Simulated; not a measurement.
# An O vacancy in wurtzite ZnO, 95 atoms, charge 0, part 4 of 4

unnamed code, PAW. Earlier steps stand in the parts before.

**5. HSE06 single point**

The input, in.yaml:

```yaml
crystal:
  lattice:
    - [9.689772, 0.000000, 0.000000]
    - [0.000000, 11.188785, 0.000000]
    - [0.000000, 0.000000, 10.429038]
  atoms:
    - { symbol: Zn, position: [0.162426, 0.082483, 0.247915] }
    - { symbol: Zn, position: [0.168608, 0.085080, 0.749402] }
    - { symbol: Zn, position: [0.992279, 0.333996, 0.248139] }
    - { symbol: Zn, position: [0.000991, 0.334195, 0.750647] }
    - { symbol: Zn, position: [0.501006, 0.077995, 0.247620] }
    - { symbol: Zn, position: [0.502347, 0.083948, 0.749332] }
    - { symbol: Zn, position: [0.327194, 0.327952, 0.246448] }
    - { symbol: Zn, position: [0.334272, 0.334305, 0.747243] }
    - { symbol: Zn, position: [0.151408, 0.581598, 0.247333] }
    - { symbol: Zn, position: [0.167612, 0.582609, 0.751730] }
    - { symbol: Zn, position: [0.994907, 0.830446, 0.249388] }
    - { symbol: Zn, position: [0.003010, 0.835282, 0.751807] }
    - { symbol: Zn, position: [0.830324, 0.078561, 0.248398] }
    - { symbol: Zn, position: [0.835025, 0.083692, 0.749929] }
    - { symbol: Zn, position: [0.662954, 0.333226, 0.246673] }
    - { symbol: Zn, position: [0.670441, 0.333835, 0.748350] }
    - { symbol: Zn, position: [0.478875, 0.577312, 0.215373] }
    - { symbol: Zn, position: [0.505775, 0.585905, 0.754089] }
    - { symbol: Zn, position: [0.330602, 0.832955, 0.246885] }
    - { symbol: Zn, position: [0.337009, 0.837589, 0.750217] }
    - { symbol: Zn, position: [0.804453, 0.587310, 0.257802] }
    - { symbol: Zn, position: [0.835929, 0.585219, 0.750072] }
    - { symbol: Zn, position: [0.662639, 0.810940, 0.249008] }
    - { symbol: Zn, position: [0.670013, 0.834284, 0.749651] }
    - { symbol: Zn, position: [0.002868, 0.168595, 0.499603] }
    - { symbol: Zn, position: [0.998185, 0.166974, 0.999430] }
    - { symbol: Zn, position: [0.336884, 0.167502, 0.497822] }
    - { symbol: Zn, position: [0.333343, 0.165591, 0.998682] }
    - { symbol: Zn, position: [0.169109, 0.416939, 0.498724] }
    - { symbol: Zn, position: [0.165019, 0.415802, 0.999585] }
    - { symbol: Zn, position: [0.010242, 0.670007, 0.502084] }
    - { symbol: Zn, position: [0.994022, 0.666319, 0.003081] }
    - { symbol: Zn, position: [0.671480, 0.165314, 0.498016] }
    - { symbol: Zn, position: [0.666950, 0.165689, 0.999352] }
    - { symbol: Zn, position: [0.507811, 0.404529, 0.500891] }
    - { symbol: Zn, position: [0.499562, 0.413591, 0.991948] }
    - { symbol: Zn, position: [0.319692, 0.680456, 0.507559] }
    - { symbol: Zn, position: [0.327917, 0.669202, 0.992790] }
    - { symbol: Zn, position: [0.170775, 0.921765, 0.498937] }
    - { symbol: Zn, position: [0.164670, 0.917704, 0.000330] }
    - { symbol: Zn, position: [0.839416, 0.418654, 0.499768] }
    - { symbol: Zn, position: [0.831063, 0.419627, 0.000837] }
    - { symbol: Zn, position: [0.680645, 0.670222, 0.500765] }
    - { symbol: Zn, position: [0.668329, 0.670194, 0.018600] }
    - { symbol: Zn, position: [0.508755, 0.918482, 0.497757] }
    - { symbol: Zn, position: [0.501814, 0.915343, 0.000838] }
    - { symbol: Zn, position: [0.840412, 0.918859, 0.499135] }
    - { symbol: Zn, position: [0.831528, 0.914883, 0.001929] }
    - { symbol: O, position: [0.995899, 0.166441, 0.188770] }
    - { symbol: O, position: [0.001611, 0.167853, 0.689093] }
    - { symbol: O, position: [0.332407, 0.161425, 0.188192] }
    - { symbol: O, position: [0.335930, 0.167951, 0.687132] }
    - { symbol: O, position: [0.162383, 0.414693, 0.189016] }
    - { symbol: O, position: [0.167862, 0.417573, 0.687678] }
    - { symbol: O, position: [0.982804, 0.662788, 0.192211] }
    - { symbol: O, position: [0.004310, 0.668639, 0.691215] }
    - { symbol: O, position: [0.665223, 0.165541, 0.188565] }
    - { symbol: O, position: [0.668416, 0.167669, 0.687493] }
    - { symbol: O, position: [0.492881, 0.408127, 0.181124] }
    - { symbol: O, position: [0.502298, 0.420634, 0.685750] }
    - { symbol: O, position: [0.316224, 0.667516, 0.183068] }
    - { symbol: O, position: [0.337422, 0.667246, 0.690326] }
    - { symbol: O, position: [0.162349, 0.915168, 0.189668] }
    - { symbol: O, position: [0.169739, 0.918072, 0.688136] }
    - { symbol: O, position: [0.826926, 0.421119, 0.190094] }
    - { symbol: O, position: [0.835408, 0.418240, 0.689286] }
    - { symbol: O, position: [0.606970, 0.613866, 0.341001] }
    - { symbol: O, position: [0.668395, 0.667553, 0.685146] }
    - { symbol: O, position: [0.502025, 0.909332, 0.190394] }
    - { symbol: O, position: [0.503351, 0.917654, 0.687306] }
    - { symbol: O, position: [0.825961, 0.911117, 0.190759] }
    - { symbol: O, position: [0.836765, 0.917364, 0.688919] }
    - { symbol: O, position: [0.170120, 0.086639, 0.437613] }
    - { symbol: O, position: [0.165448, 0.084048, 0.938476] }
    - { symbol: O, position: [0.004492, 0.333941, 0.437548] }
    - { symbol: O, position: [0.997127, 0.334196, 0.939792] }
    - { symbol: O, position: [0.503000, 0.085332, 0.437404] }
    - { symbol: O, position: [0.499991, 0.082171, 0.938702] }
    - { symbol: O, position: [0.338742, 0.337175, 0.436749] }
    - { symbol: O, position: [0.330707, 0.332371, 0.935739] }
    - { symbol: O, position: [0.177865, 0.583386, 0.436792] }
    - { symbol: O, position: [0.161832, 0.582875, 0.939702] }
    - { symbol: O, position: [0.007771, 0.835158, 0.439156] }
    - { symbol: O, position: [0.999451, 0.832756, 0.940589] }
    - { symbol: O, position: [0.838225, 0.085092, 0.437913] }
    - { symbol: O, position: [0.832865, 0.081586, 0.939083] }
    - { symbol: O, position: [0.673136, 0.333748, 0.437100] }
    - { symbol: O, position: [0.667405, 0.332055, 0.936672] }
    - { symbol: O, position: [0.501071, 0.585482, 0.943799] }
    - { symbol: O, position: [0.339379, 0.836197, 0.437274] }
    - { symbol: O, position: [0.332437, 0.836024, 0.938235] }
    - { symbol: O, position: [0.852151, 0.583549, 0.445394] }
    - { symbol: O, position: [0.827286, 0.585545, 0.938836] }
    - { symbol: O, position: [0.675034, 0.838742, 0.438148] }
    - { symbol: O, position: [0.666197, 0.831111, 0.937942] }
  symmetry: { detect: false }
kpoints:
  mp_grid: { grid: [1, 1, 1], shift: [0.25, 0.25, 0.25] }
hamiltonian:
  xc: hse06
scf:
  occupations: { method: fermi_dirac, width: 0.01 }
output:
  forces: true
  eigenvalues: true
  populations: true
  eigenstates: { kpoints: [[0.25, 0.25, 0.25]], e_range: [-6.0, 6.0], localisation: true }
```

On the command line:

```bash
dft run in.yaml --threads 4 --pin off --max-ram 61750MiB --runs-dir r --events-out ev --progress --plain --backend cuda --devices 0, --max-vram 37GiB
```

Output:

```text
Pseudopotentials: kind: paw
Functional definition: HSE06
  parameter a = 0.25
  parameter omega = 0.11/bohr
  exchange = pbe_x - a*pbe_x_sr(omega) + a*exact_x_sr(omega)
  correlation = pbe_c
Crystal: 95 atoms, lattice volume = 1130.683 Å³
Basis set: ecut = 420 eV, 22135 PW (Γ), exchange–correlation on 144×150×144 points (8 copies of the dense FFT grid, shifted against one another)
Bands: 524, of which v1, the nominal top of the filled ones, is band 429 counted from 1 (428 counted from 0)
Symmetry: 1 space group operations
k-points: 1
Non-local potential: Zn, projectors of the file, l = 0: 2, l = 1: 2, l = 2: 3, l = 3: 1
Non-local potential: O, projectors of the file, l = 0: 2, l = 1: 2, l = 2: 1
PAW form: soft (Blöchl's): semilocal exchange-correlation on the pseudo side does not see the compensation charge
PAW frozen core: Zn, regenerated for the run's functional, and the local potential with it (the file was generated under x = pbe(κ = 0.804, μ = 0.2195149727645171), c = pbe(β = 0.06672455060314922))
PAW frozen core: O, regenerated for the run's functional, and the local potential with it (the file was generated under x = pbe(κ = 0.804, μ = 0.2195149727645171), c = pbe(β = 0.06672455060314922))
PAW one-centre angular grid: Zn, 590 points (default); XC on 64 Gauss nodes
PAW one-centre angular grid: O, 110 points (default); XC on 96 Gauss nodes
Initial density: superposition of atomic densities (neutral atoms: chi_scale 0, normalization atom), corrected by the library's trained network
Initial wavefunctions: pseudopotential atomic-orbital guess
Functional: x = pbe(κ = 0.804, μ = 0.2195149727645171), c = pbe(β = 0.06672455060314922), warm-up for x = pbe(κ = 0.804, μ = 0.2195149727645171) + 0.25 (exact − pbe) at short range (hse, ω = 0.20786987370883472 Å⁻¹), c = pbe(β = 0.06672455060314922); HSE06 as pw.x's `hse` composes it (authors' and Libxc's form: `xc: wpbeh`)
SCF iter   1: F=—  HF=-185996.988165 eV  |F-HF|=—  |Δ(HF+E_count)|=         —  Δρ=2.97e-3  dr2=8.15e-2  ethr=1.77e-3  ⟨swp⟩=9.0  Hψ=2413  notcnv=0
preconditioner: auto → none  [insulator: Δε(μ)=0.920 eV  Ē_g=12.631 eV  σ=0.010 eV  W_gap=1.00  n_scr=336 (ndim 8)  ℏωp=32.3 eV  f_vac=0.032  D(μ)=0.00/eV (n_scr^D=0)]
SCF iter   2: F=—  HF=-185996.991961 eV  |F-HF|=—  |Δ(HF+E_count)|=   3.80e-3  Δρ=2.75e-3  dr2=8.44e-2  ethr=9.50e-6  ⟨swp⟩=10.0  Hψ=2084  notcnv=0  defer=2
SCF iter   3: F=—  HF=-185996.972399 eV  |F-HF|=—  |Δ(HF+E_count)|=   1.96e-2  Δρ=9.36e-4  dr2=9.89e-3  ethr=9.50e-6  ⟨swp⟩=8.0  Hψ=1330  notcnv=0  defer=1
SCF iter   4: F=—  HF=-185996.972881 eV  |F-HF|=—  |Δ(HF+E_count)|=   4.82e-4  Δρ=4.55e-4  dr2=2.15e-3  ethr=1.15e-6  ⟨swp⟩=8.0  Hψ=1403  notcnv=0  defer=2
SCF iter   5: F=—  HF=-185996.973582 eV  |F-HF|=—  |Δ(HF+E_count)|=   7.01e-4  Δρ=2.47e-4  dr2=5.03e-4  ethr=2.50e-7  ⟨swp⟩=7.0  Hψ=1184  notcnv=0  defer=2
iter 6 solved again at ethr=4.42e-9 eV; its pass at ethr=5.86e-8 eV (dr2=3.79e-5 eV) is discarded
SCF iter   6: F=-185996.973856 eV  HF=-185996.973796 eV  |F-HF|=6.05e-5  |Δ(HF+E_count)|=   2.13e-4  Δρ=8.21e-5  dr2=3.65e-5  ethr=4.42e-9  ⟨swp⟩=5.0  Hψ=2090  notcnv=0  defer=2
SCF 1 stopped early in 6 iterations: F = -185996.973856 eV  dr2 = 3.65e-5
Initial density: handed on by an earlier stage of this run
Initial wavefunctions: those handed on with the density
Functional: x = pbe(κ = 0.804, μ = 0.2195149727645171) + 0.25 (exact − pbe) at short range (hse, ω = 0.20786987370883472 Å⁻¹), c = pbe(β = 0.06672455060314922); HSE06 as pw.x's `hse` composes it (authors' and Libxc's form: `xc: wpbeh`)
Exchange kernel: α = 0.2500, screened, ω = 0.2079 Å⁻¹, Wigner–Seitz truncation, v(0) = 922.7512 eV·Å³, q-mesh 1×1×1, nearest image of the exchange supercell L = 9.69 Å, pair-density grid 48×54×50, without the augmentation charges, whose exchange is taken in its separable form (sized by the pseudopotential files, 72×75×72 at the most), smooth part of the exchange summed in real space on grids 54×60 [...]
Frozen-core exchange: fock
SCF iter   1: F=—  HF=-185991.354912 eV  |F-HF|=—  |Δ(HF+E_count)|=         —  Δρ=2.70e-2  dr2=4.58e0  ethr=4.26e-8  ⟨swp⟩=15.0  Hψ=3488  notcnv=0
preconditioner: auto → none  [insulator: Δε(μ)=1.451 eV  Ē_g=15.606 eV  σ=0.010 eV  W_gap=1.00  n_scr=336 (ndim 8)  ℏωp=32.3 eV  f_vac=0.031  D(μ)=0.00/eV (n_scr^D=0)]
SCF iter   2: F=—  HF=-185989.961100 eV  |F-HF|=—  |Δ(HF+E_count)|=    1.39e0  Δρ=5.07e-3  dr2=3.10e-1  ethr=4.26e-8  ⟨swp⟩=6.0  Hψ=2675  notcnv=0
SCF iter   3: F=—  HF=-185990.321170 eV  |F-HF|=—  |Δ(HF+E_count)|=   3.60e-1  Δρ=6.09e-3  dr2=2.92e-1  ethr=4.26e-8  ⟨swp⟩=6.0  Hψ=2593  notcnv=0
SCF iter   4: F=—  HF=-185990.286651 eV  |F-HF|=—  |Δ(HF+E_count)|=   3.45e-2  Δρ=2.83e-3  dr2=1.14e-1  ethr=4.26e-8  ⟨swp⟩=6.0  Hψ=2543  notcnv=0
SCF iter   5: F=—  HF=-185990.279918 eV  |F-HF|=—  |Δ(HF+E_count)|=   6.73e-3  Δρ=1.83e-3  dr2=7.48e-2  ethr=4.26e-8  ⟨swp⟩=6.0  Hψ=2314  notcnv=0
SCF iter   6: F=—  HF=-185990.271252 eV  |F-HF|=—  |Δ(HF+E_count)|=   8.67e-3  Δρ=6.86e-4  dr2=1.79e-2  ethr=4.26e-8  ⟨swp⟩=5.0  Hψ=2046  notcnv=0
SCF iter   7: F=—  HF=-185990.316377 eV  |F-HF|=—  |Δ(HF+E_count)|=   4.51e-2  Δρ=1.34e-3  dr2=2.60e-2  ethr=4.26e-8  ⟨swp⟩=6.0  Hψ=2055  notcnv=0
SCF iter   8: F=—  HF=-185990.309892 eV  |F-HF|=—  |Δ(HF+E_count)|=   6.49e-3  Δρ=3.20e-4  dr2=2.17e-3  ethr=4.26e-8  ⟨swp⟩=5.0  Hψ=2029  notcnv=0
SCF iter   9: F=-185990.309496 eV  HF=-185990.309531 eV  |F-HF|=3.53e-5  |Δ(HF+E_count)|=   3.61e-4  Δρ=8.03e-5  dr2=1.18e-4  ethr=4.26e-8  ⟨swp⟩=4.0  Hψ=1343  notcnv=0
SCF 2 stopped early in 9 iterations: F = -185990.309496 eV  dr2 = 1.18e-4
  Residual-converged pass: ⟨swp⟩=4.0  Hψ=1462  notcnv=0  max |occ|·‖R‖ = 5.5e-6 eV (tolerance 6.7e-6 eV)  dr2=1.18e-4  dr2_onsite=6.77e-6  max |Δocc| = 0.0e0
[... from here the SCF cycle lines were not kept, up to the last twenty ...]
hybrid outer 1: dexx = +6.017e-1 eV, tail = 1.67e-3 eV
SCF iter   1: F=—  HF=-185990.284468 eV  |F-HF|=—  |Δ(HF+E_count)|=         —  Δρ=8.82e-5  dr2=1.05e-4  ethr=9.72e-7  ⟨swp⟩=11.0  Hψ=1253  notcnv=0
preconditioner: auto → none  [insulator: Δε(μ)=1.420 eV  Ē_g=15.348 eV  σ=0.010 eV  W_gap=1.00  n_scr=336 (ndim 8)  ℏωp=32.3 eV  f_vac=0.042  D(μ)=0.00/eV (n_scr^D=0)]
SCF iter   2: F=—  HF=-185990.284504 eV  |F-HF|=—  |Δ(HF+E_count)|=   3.62e-5  Δρ=3.32e-5  dr2=1.61e-5  ethr=9.98e-9  ⟨swp⟩=4.0  Hψ=1673  notcnv=0
SCF iter   3: F=—  HF=-185990.284539 eV  |F-HF|=—  |Δ(HF+E_count)|=   3.52e-5  Δρ=3.10e-5  dr2=7.24e-6  ethr=1.25e-9  ⟨swp⟩=7.0  Hψ=1583  notcnv=0  defer=5
SCF iter   4: F=—  HF=-185990.284537 eV  |F-HF|=—  |Δ(HF+E_count)|=   1.73e-6  Δρ=9.54e-6  dr2=6.48e-7  ethr=7.77e-10  ⟨swp⟩=6.0  Hψ=1079  notcnv=0  defer=3
SCF iter   5: F=—  HF=-185990.284539 eV  |F-HF|=—  |Δ(HF+E_count)|=   1.83e-6  Δρ=7.64e-6  dr2=7.98e-7  ethr=4.09e-11  ⟨swp⟩=7.0  Hψ=1904  notcnv=0  defer=5
SCF iter   6: F=—  HF=-185990.284539 eV  |F-HF|=—  |Δ(HF+E_count)|=   1.85e-7  Δρ=2.69e-6  dr2=8.31e-8  ethr=4.09e-11  ⟨swp⟩=8.0  Hψ=1201  notcnv=0  defer=1
SCF iter   7: F=-185990.284539 eV  HF=-185990.284539 eV  |F-HF|=3.64e-9  |Δ(HF+E_count)|=   2.49e-8  Δρ=6.35e-7  dr2=1.15e-8  ethr=8.78e-12  ⟨swp⟩=3.0  Hψ=1266  notcnv=0
SCF 3 converged in 7 iterations: F = -185990.284539 eV  dr2 = 1.15e-8
  Residual-converged pass: ⟨swp⟩=3.0  Hψ=961  notcnv=0  max |occ|·‖R‖ = 2.9e-6 eV (tolerance 3.1e-6 eV)  dr2=1.16e-8  dr2_onsite=1.27e-9  max |Δocc| = 0.0e0
hybrid outer 2: dexx = +4.153e-5 eV, tail = 3.45e-7 eV, Δε = 4.59e-3 eV (about 8.56e-5 eV left of the loop's levels), ΔF = 2.58e-2 eV/Å (tail 4.46e-3)
SCF iter   1: F=—  HF=-185990.284535 eV  |F-HF|=—  |Δ(HF+E_count)|=         —  Δρ=2.12e-6  dr2=5.54e-8  ethr=2.01e-10  ⟨swp⟩=20.0  Hψ=1573  notcnv=3
preconditioner: auto → none  [insulator: Δε(μ)=1.421 eV  Ē_g=15.348 eV  σ=0.010 eV  W_gap=1.00  n_scr=336 (ndim 8)  ℏωp=32.3 eV  f_vac=0.042  D(μ)=0.00/eV (n_scr^D=0)]
SCF iter   2: F=-185990.284535 eV  HF=-185990.284535 eV  |F-HF|=1.11e-9  |Δ(HF+E_count)|=   9.26e-9  Δρ=4.38e-7  dr2=4.63e-9  ethr=5.58e-12 (applied; sched 5.06e-12)  ⟨swp⟩=4.0  Hψ=1378  notcnv=0
SCF 4 converged in 2 iterations: F = -185990.284535 eV  dr2 = 4.63e-9
  Residual-converged pass: ⟨swp⟩=2.0  Hψ=953  notcnv=0  max |occ|·‖R‖ = 1.6e-6 eV (tolerance 2.3e-6 eV)  dr2=4.69e-9  dr2_onsite=2.52e-10  max |Δocc| = 0.0e0
hybrid outer 3: dexx = +1.192e-8 eV, tail = 9.85e-9 eV, Δε = 8.91e-5 eV (about 1.87e-5 eV left of the loop's levels), ΔF = 1.15e-3 eV/Å (tail 1.09e-3)
SCF iter   1: F=—  HF=-185990.284535 eV  |F-HF|=—  |Δ(HF+E_count)|=         —  Δρ=7.36e-7  dr2=5.47e-9  ethr=5.74e-12  ⟨swp⟩=20.0  Hψ=1640  notcnv=6
SCF iter   2: F=-185990.284535 eV  HF=-185990.284535 eV  |F-HF|=6.69e-10  |Δ(HF+E_count)|=   1.25e-9  Δρ=3.72e-7  dr2=1.22e-9  ethr=2.12e-12 (applied; sched 1.00e-12)  ⟨swp⟩=3.0  Hψ=954  notcnv=0
SCF 5 converged in 2 iterations: F = -185990.284535 eV  dr2 = 1.22e-9
  Residual-converged pass: ⟨swp⟩=3.0  Hψ=1378  notcnv=0  max |occ|·‖R‖ = 2.6e-7 eV (tolerance 7.9e-7 eV)  dr2=1.43e-9  dr2_onsite=1.15e-10  max |Δocc| = 0.0e0
hybrid outer 4: dexx = +6.539e-10 eV, tail = 2.65e-9 eV, Δε = 2.80e-5 eV (about 2.14e-5 eV left of the loop's levels), ΔF = 9.76e-5 eV/Å (tail 2.92e-4)
NSCF: frozen V_eff on 1 k-points
hybrid SCF converged: 4 outer / 20 inner (+6 warm-up), last move |dexx| = 6.54e-10 eV, tail = 2.65e-9 eV
Stability not checked: this state was not tested for a lower state beside it, because the functional holds exact exchange (a hybrid, or Hartree-Fock), whose exchange loop this test does not read (fock_operator; see scf.lower_state_search)
Free energy (F): -185990.284535 eV
Harris-Foulkes:  -185990.284535 eV  (|F-HF|=6.69e-10)
Internal energy: -185990.284535 eV  (E = F + TS)
E sigma→0 (E₀):  -185990.284535 eV
Fermi energy:    8.827376 eV
--- Per-component energies (eV) ---
  E_band       = -149.628417
  E_kinetic    = 14550.131693
  E_local      = -96437.474419  (includes V_loc(G=0)·N_el)
  E_nonlocal   = 32139.259964
  E_hartree    = 39940.293932
  E_xc         = -7961.536806
  E_vxc        = -5466.777524  (∫ρ·V_xc dr)
  E_exx        = -2925.414924  (= α·E_x^exact, valence–valence)
  E_paw        = -94650.004758  (= ΣΔE_a)
  E_vpaw       = -18964.622363  (= ΣTr[D̂ρ^β])
  E_aug_tail   = 0.097286  (compensation charges beyond the density's cutoff)
  E_ewald      = -70675.135494
  E_core_change = 29.498990  (= ΣΔE_core)
  E_smearing   = -0.000000  (= −TS)
  E_closure    = -0.000000  (closes the sum)
  Σ components = -185990.284535   (vs F -185990.284535, Δ=0.00e0)
--- Forces (eV/Å), atoms counted from 1 ---
  atom   1  Zn     0.00315129    -0.01514006    -0.02236302
  atom   2  Zn    -0.01076453    -0.00621214    -0.00600251
[... 14 atoms left out ...]
  atom  17  Zn     0.20188969     0.06584387    -0.04085298
[... 17 atoms left out ...]
  atom  35  Zn     0.04666448     0.02055658    -0.06934040
[... 1 atom left out ...]
  atom  37  Zn     0.01566248     0.01203424    -0.05514654
[... 5 atoms left out ...]
  atom  43  Zn     0.05701996     0.00932939    -0.18369519
  atom  44  Zn     0.03432416     0.03198640     0.18781772
[... 10 atoms left out ...]
  atom  55  O      0.20574640     0.04317702     0.01942469
[... 3 atoms left out ...]
  atom  59  O     -0.07279899    -0.05255017     0.00134726
[... 1 atom left out ...]
  atom  61  O     -0.04795863    -0.01615698     0.01363168
[... 5 atoms left out ...]
  atom  67  O     -0.32345754    -0.15795899     0.42644558
  atom  68  O     -0.04091141    -0.02460405     0.02256747
[... 2 atoms left out ...]
  atom  71  O      0.12882003     0.16654215     0.03115368
[... 7 atoms left out ...]
  atom  79  O      0.03042244     0.00013342     0.06005523
[... 9 atoms left out ...]
  atom  89  O     -0.15346835    -0.10356712    -0.12877076
[... 2 atoms left out ...]
  atom  92  O      0.07225085    -0.01691047     0.11967300
  atom  93  O      0.11252438    -0.08457499    -0.15996131
[... 1 atom left out ...]
  atom  95  O     -0.00426332     0.14824362    -0.18046158
  max |Σ_I F_I| component: 4.30e-4 eV/Å
--- Band table (eV) ---
  k-point 0: bands = [... 417 lower levels ..., "5.3755", "5.4011", "5.4745", "5.4968", "5.5404", "5.6029", "5.6159", "5.7022", "5.7755", "5.8307", "5.9194", "8.1169", "9.5379", "10.1242", "10.5854", "10.9903", "11.2587", "11.4708", "11.5134", "11.8704", "12.0879", "12.3153", "12.4213", "12.5349", ... 83 higher levels ...]
--- Löwdin populations: 95 sites ---
  site symbol       q [e]
     0     Zn     10.5290
     1     Zn     10.5284
[... 14 atoms left out ...]
    16     Zn     10.6402
[... 17 atoms left out ...]
    34     Zn     10.5859
[... 1 atom left out ...]
    36     Zn     10.5806
[... 5 atoms left out ...]
    42     Zn     10.5564
[... 15 atoms left out ...]
    58      O      7.3166
[... 1 atom left out ...]
    60      O      7.3095
[... 6 atoms left out ...]
    67      O      7.2978
[... 10 atoms left out ...]
    78      O      7.3048
[... 12 atoms left out ...]
    91      O      7.3295
[... 3 atoms left out ...]
  spilling = 0.009437 (of n_electrons = 858.000000)
```

Run time: 83 s. Hardware: 1 × NVIDIA H100 80GB HBM3 with 4 threads of AMD EPYC 7R13, shared host; peak host memory 4.2 GiB.

Top filled level 8.117 eV, lowest empty level 9.538 eV: 1.42 eV apart at the single k point (¼, ¼, ¼). This point lies off Γ, so the spacing can exceed the gap by much.

Frontier states and how far they spread:

```
level (eV)  spin  filling  atoms sharing it  main element  its share  largest atom
      0.00  both     2.00              15.5            Zn       0.57   Zn44 (0.18)
      1.42  both     0.00              53.0            Zn       0.52             –
      2.01  both     0.00              33.0            Zn       0.52             –
```

**6. Summary of results**

What follows sums up all 4 parts.

```
                   level        time  top filled to lowest empty (eV)
      PBEsol, relaxation  14 s (GPU)                             1.76
                   HSE06  79 s (GPU)                             3.01
HSE06, at the band's top  83 s (GPU)                             1.42
```

| quantity | value |
| --- | --- |
| relaxation | 5 recorded steps, 0.99 eV gained |
| largest shift | 0.25 Å (Zn43) |
| barrier forwards, backwards | 2.44, 2.44 eV |
| jump | O by 3.06 Å |
| band iterations | 17 |
| top less start by HSE06 | 2.99 eV |

**In words.** Relaxation gains 0.99 eV, with shifts up to 0.25 Å (Zn43). Part of this undoes the random shake of the start. The PBEsol barrier is 2.44 eV forwards and 2.44 eV back, about 95 times kT at 300 K. The cell's size and k points aren't converged for it. The top is a first-order saddle. On the same two geometries HSE06 gives 2.99 eV. At the same k points, PBEsol gives a spacing 1.26 eV smaller than the 3.01 eV of HSE06. In a defect cell this spacing can involve defect levels, so it need not be the gap.
